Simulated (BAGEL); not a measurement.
# HF/def2-SVPD (density fitting with qzvpp-jkfit) run of ZnHBrO (SMILES [OH][Zn][Br])

What is the vertical ionisation energy of ZnHBrO at HF/def2-SVPD (density fitting with qzvpp-jkfit)? 

Program for the calculation: BAGEL 1.2.2.

14 further runs of the same task are left out: 4 that didn't finish, 10 set aside as unsound or not needed. Runs told in other sessions of the task aren't counted.

## Step 1: The molecule

ZnHBrO: 4 atoms, total charge 0, spin state singlet. As SMILES, `[OH][Zn][Br]`. The shape is that of a PBE0-D4/def2-TZVP optimisation.

Bond lengths: O1–Zn2 1.769 Å, Zn2–Br3 2.221 Å, O1–H4 0.959 Å. Angles: O1–Zn2–Br3 176.2°, Zn2–O1–H4 115.5°.

## Step 2: A single-point energy at HF/def2-SVPD (density fitting with qzvpp-jkfit)

Contents of job.json:

```json
{ "bagel" : [

{
  "title" : "molecule",
  "basis" : "def2-svpd.json",
  "df_basis" : "qzvpp-jkfit",
  "angstrom" : true,
  "geometry" : [
    { "atom" : "O", "xyz" : [   -0.886200,    0.916800,   -0.375300 ] },
    { "atom" : "Zn", "xyz" : [    0.386000,   -0.140400,    0.252000 ] },
    { "atom" : "Br", "xyz" : [    2.029000,   -1.354300,    1.122800 ] },
    { "atom" : "H", "xyz" : [   -1.473300,    0.517500,   -1.019800 ] }
  ]
},
{
  "title" : "hf"
},
{
  "title" : "print",
  "file" : "orbitals.molden",
  "orbitals" : true
}

]}
```

The basis set def2-SVPD is read from a file made from the Basis Set Exchange's data (not shown).

Command:

```
$ BAGEL_NUM_THREADS=1 BAGEL job.json > job.out
```

What it wrote:

```text
* using 1 threads per process

  ===============================================================
  ===============================================================

  *** Geometry ***

  { "atom" : "O", "xyz" : [     -1.674675,      1.732501,     -0.709214 ] },
  { "atom" : "Zn", "xyz" : [      0.729434,     -0.265318,      0.476211 ] },
  { "atom" : "Br", "xyz" : [      3.834254,     -2.559256,      2.121784 ] },
  { "atom" : "H", "xyz" : [     -2.784134,      0.977933,     -1.927143 ] },

  Number of auxiliary basis functions:      625

  Since a DF basis is specified, we compute 2- and 3-index integrals:
    o Being stored without compression. Storage requirement is 0.056 GB

  Number of basis functions:      106
  Number of electrons      :       74

    * METHOD: MOLECULE                             0.40

  *** RHF ***

  === Nuclear Repulsion ===
   374.4451563970

      * DIIS with orbital gradients will be used.

  === RHF iteration (def2-svpd.json) ===
      0      -4424.89995576          0.01982322           0.15
      1      -4424.98823532          0.01846291           0.15
      2      -4425.14223444          0.00102567           0.19
      3      -4425.14327910          0.00039416           0.17
      4      -4425.14342239          0.00010736           0.17
      5      -4425.14343594          0.00002602           0.16
      6      -4425.14343713          0.00001027           0.16
      7      -4425.14343727          0.00000473           0.15
      8      -4425.14343729          0.00000160           0.20
      9      -4425.14343730          0.00000051           0.17
     10      -4425.14343730          0.00000019           0.14
     11      -4425.14343730          0.00000007           0.14
     12      -4425.14343730          0.00000003           0.14
     13      -4425.14343730          0.00000001           0.15
     14      -4425.14343730          0.00000001           0.18
    * SCF iteration converged.

    * Permanent dipole moment:
           (    0.378839,     0.299983,     0.432867) a.u.

    * METHOD: HF                                   2.76

    * METHOD: PRINT                                0.02

  ===============================================================
```

Run time: 3.6 s. Hardware: 1 thread of Intel Xeon 6975P-C (Granite Rapids), shared host; peak memory 0.2 GiB.

## Step 3: The doublet cation, same level

Contents of hf.json:

```json
{ "bagel" : [

{
  "title" : "molecule",
  "basis" : "def2-svpd.json",
  "df_basis" : "qzvpp-jkfit",
  "angstrom" : true,
  "geometry" : [
    { "atom" : "O", "xyz" : [   -0.886200,    0.916800,   -0.375300 ] },
    { "atom" : "Zn", "xyz" : [    0.386000,   -0.140400,    0.252000 ] },
    { "atom" : "Br", "xyz" : [    2.029000,   -1.354300,    1.122800 ] },
    { "atom" : "H", "xyz" : [   -1.473300,    0.517500,   -1.019800 ] }
  ]
},
{
  "title" : "uhf",
  "charge" : 1,
  "nopen" : 1
},
{
  "title" : "print",
  "file" : "orbitals.molden",
  "orbitals" : true
}

]}
```

The basis set def2-SVPD is read from a file made from the Basis Set Exchange's data (not shown).

Command:

```
$ BAGEL_NUM_THREADS=1 BAGEL hf.json > hf.out
```

What it wrote:

```text
* using 1 threads per process

  ===============================================================
  ===============================================================

  *** Geometry ***

  { "atom" : "O", "xyz" : [     -1.674675,      1.732501,     -0.709214 ] },
  { "atom" : "Zn", "xyz" : [      0.729434,     -0.265318,      0.476211 ] },
  { "atom" : "Br", "xyz" : [      3.834254,     -2.559256,      2.121784 ] },
  { "atom" : "H", "xyz" : [     -2.784134,      0.977933,     -1.927143 ] },

  Number of auxiliary basis functions:      625

  Since a DF basis is specified, we compute 2- and 3-index integrals:
    o Being stored without compression. Storage requirement is 0.056 GB

  Number of basis functions:      106
  Number of electrons      :       74

    * METHOD: MOLECULE                             0.34

  *** Open-shell HF ***

  === Nuclear Repulsion ===
   374.4451563970

      * DIIS with orbital gradients will be used.

  === UHF iteration (def2-svpd.json) ===
      0      -4424.50107833          0.04083597           0.32
      1      -4424.32332658          0.05900531           0.33
      2      -4424.37714810          0.05112588           0.30
      3      -4424.75288720          0.00342751           0.30
      4      -4424.75977363          0.00239472           0.33
      5      -4424.76422623          0.00151138           0.31
      6      -4424.76676821          0.00070132           0.30
      7      -4424.76775994          0.00037836           0.29
      8      -4424.76782393          0.00047614           0.30
      9      -4424.76799627          0.00014466           0.36
     10      -4424.76801224          0.00003942           0.30
     11      -4424.76802343          0.00000389           0.33
     12      -4424.76802745          0.00000221           0.33
     13      -4424.76802948          0.00000201           0.31
     14      -4424.76803182          0.00000152           0.30
     15      -4424.76803311          0.00000071           0.30
     16      -4424.76803333          0.00000021           0.32
     17      -4424.76803337          0.00000013           0.30
     18      -4424.76803339          0.00000007           0.30
     19      -4424.76803340          0.00000004           0.32
     20      -4424.76803341          0.00000002           0.30
     21      -4424.76803341          0.00000001           0.34
     22      -4424.76803341          0.00000001           0.32
    * SCF iteration converged.

    * S^2 (UHF) is 0.7573

    * Permanent dipole moment:
           (   -0.880881,     1.241590,    -0.230425) a.u.

    * METHOD: UHF                                  7.54

    * METHOD: PRINT                                0.01

  ===============================================================
```

Run time: 8.4 s. Hardware: 1 thread of Intel Xeon 6975P-C (Granite Rapids), shared host; peak memory 0.2 GiB.

## Step 4: What came out

At HF/def2-SVPD (density fitting with qzvpp-jkfit):

```
                                          quantity           value
                      singlet ZnHBrO: total energy  -4425.14344 Eh
                     singlet ZnHBrO: dipole moment          1.65 D
                       singlet ZnHBrO: HOMO energy       -11.47 eV
                       singlet ZnHBrO: LUMO energy         0.92 eV
                     singlet ZnHBrO: HOMO–LUMO gap        12.38 eV
                      doublet cation: total energy  -4424.76803 Eh
                              doublet cation: ⟨S²⟩           0.757
vertical ionisation energy (to the doublet cation)       10.215 eV
```

The vertical ionisation energy comes to 10.22 eV (236 kcal/mol). The negative HOMO energy of the first species, 11.47 eV, lies 1.25 eV above that difference.
